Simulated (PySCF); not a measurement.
# GeSiH6 (SMILES [SiH3][GeH3]): MP2/def2-TZVPP

Aim: the vertical ionisation energy of GeSiH6 at MP2/def2-TZVPP, from 2 runs. Input form: a Python script.

The calculation is run with PySCF 2.14.0.

**1. The molecule**

GeSiH6 has 8 atoms, charge 0, and is taken as a singlet. As SMILES, `[SiH3][GeH3]`. Geometry: relaxed at PBE0-D4/def2-TZVP.

Bond lengths: Si1–Ge2 2.378 Å, Si1–H3 1.487 Å, Si1–H4 1.487 Å, Si1–H5 1.487 Å, Ge2–H6 1.538 Å, Ge2–H7 1.538 Å, Ge2–H8 1.538 Å. Some angles: Si1–Ge2–H6 110.6°, Si1–Ge2–H7 110.6°, Si1–Ge2–H8 110.6°, Ge2–Si1–H3 110.1°, Ge2–Si1–H4 110.1°, Ge2–Si1–H5 110.1°, H6–Ge2–H7 108.3°, H6–Ge2–H8 108.3°, H7–Ge2–H8 108.3°, H3–Si1–H4 108.8°.

**2. A single-point energy at MP2/def2-TZVPP**

input.py reads:

```python
# [SiH3][GeH3]
from pyscf import gto, scf, mp

mol = gto.Mole()
mol.atom = '''
Si    -0.516700     0.386500    -1.010200
Ge     0.529700    -0.393800     0.977400
H     -1.894900     0.857200    -0.710900
H     -0.590800    -0.708400    -2.013300
H      0.260800     1.514500    -1.587400
H      0.619100     0.733600     2.019400
H      1.954300    -0.890500     0.679100
H     -0.269300    -1.556200     1.590100
'''
mol.verbose = 3
mol.max_memory = 1860
mol.basis = 'def2-tzvpp'
mol.build()

mf = scf.RHF(mol)
mf.conv_tol = 1e-10
mf.kernel()
if not mf.converged:
    mf = mf.newton().run(mf.mo_coeff, mf.mo_occ)

pt = mp.MP2(mf, frozen=14).run()
etot = pt.e_tot
print(f'total energy: {etot:.8f} hartree')
```

Command:

```console
OMP_NUM_THREADS=1 python input.py
```

The log of the run:

```text
converged SCF energy = -2367.79217239624
E(RMP2) = -2368.19368937817  E_corr = -0.401516981922544
E(SCS-RMP2) = -2368.19795856861  E_corr = -0.405786172362519
total energy: -2368.19368938 hartree
```

Run time: 15 s. Hardware: 1 thread of Arm Neoverse V1, shared host; peak memory 1.2 GiB.

**3. The doublet cation at the same level**

geometry.xyz reads:

```xyz
8

Si    -0.516700     0.386500    -1.010200
Ge     0.529700    -0.393800     0.977400
H     -1.894900     0.857200    -0.710900
H     -0.590800    -0.708400    -2.013300
H      0.260800     1.514500    -1.587400
H      0.619100     0.733600     2.019400
H      1.954300    -0.890500     0.679100
H     -0.269300    -1.556200     1.590100
```

run.py reads:

```python
from pyscf import gto, mp

mol = gto.Mole()
mol.atom = 'geometry.xyz'
mol.verbose = 3
mol.charge = 1
mol.basis = 'def2-tzvpp'
mol.spin = 1
mol.max_memory = 1860
mol.build()

mf = mol.UHF()
mf.conv_tol = 1e-10
mf.kernel()
if not mf.converged:
    mf = mf.newton().run(mf.mo_coeff, mf.mo_occ)

pt = mp.MP2(mf, frozen=14).run()
energy = pt.e_tot
print('E = %.10f Eh' % energy)
```

Command:

```console
OMP_NUM_THREADS=1 python run.py
```

The log of the run:

```text
converged SCF energy = -2367.43534080123  <S^2> = 0.75848199  2S+1 = 2.0084641
E(UMP2) = -2367.80685469724  E_corr = -0.371513896013233
E(SCS-UMP2) = -2367.81167090065  E_corr = -0.3763300994192
E = -2367.8068546972 Eh
```

Run time: 58 s. Hardware: 1 thread of Arm Neoverse V1, shared host; peak memory 1.8 GiB.

**4. Results**

Level: MP2/def2-TZVPP, 14 core orbitals frozen.

```
                                                                  quantity           value
                                              singlet GeSiH6: total energy  -2368.19369 Eh
                      singlet GeSiH6: dipole moment (Hartree–Fock density)          0.18 D
                       singlet GeSiH6: HOMO energy (Hartree–Fock orbitals)       -10.86 eV
                       singlet GeSiH6: LUMO energy (Hartree–Fock orbitals)         3.24 eV
                     singlet GeSiH6: HOMO–LUMO gap (Hartree–Fock orbitals)        14.10 eV
              singlet GeSiH6: correlation energy (14 core orbitals frozen)      -401.5 mEh
                                              doublet cation: total energy  -2367.80685 Eh
doublet cation: HOMO energy (Hartree–Fock orbitals) (highest over α and β)       -18.27 eV
 doublet cation: LUMO energy (Hartree–Fock orbitals) (lowest over α and β)        -8.61 eV
              doublet cation: correlation energy (14 core orbitals frozen)      -371.5 mEh
                         doublet cation: ⟨S²⟩ of the reference determinant           0.758
                        vertical ionisation energy (to the doublet cation)       10.526 eV
```

In words: Removing an electron at fixed nuclei costs 10.53 eV (1016 kJ/mol).
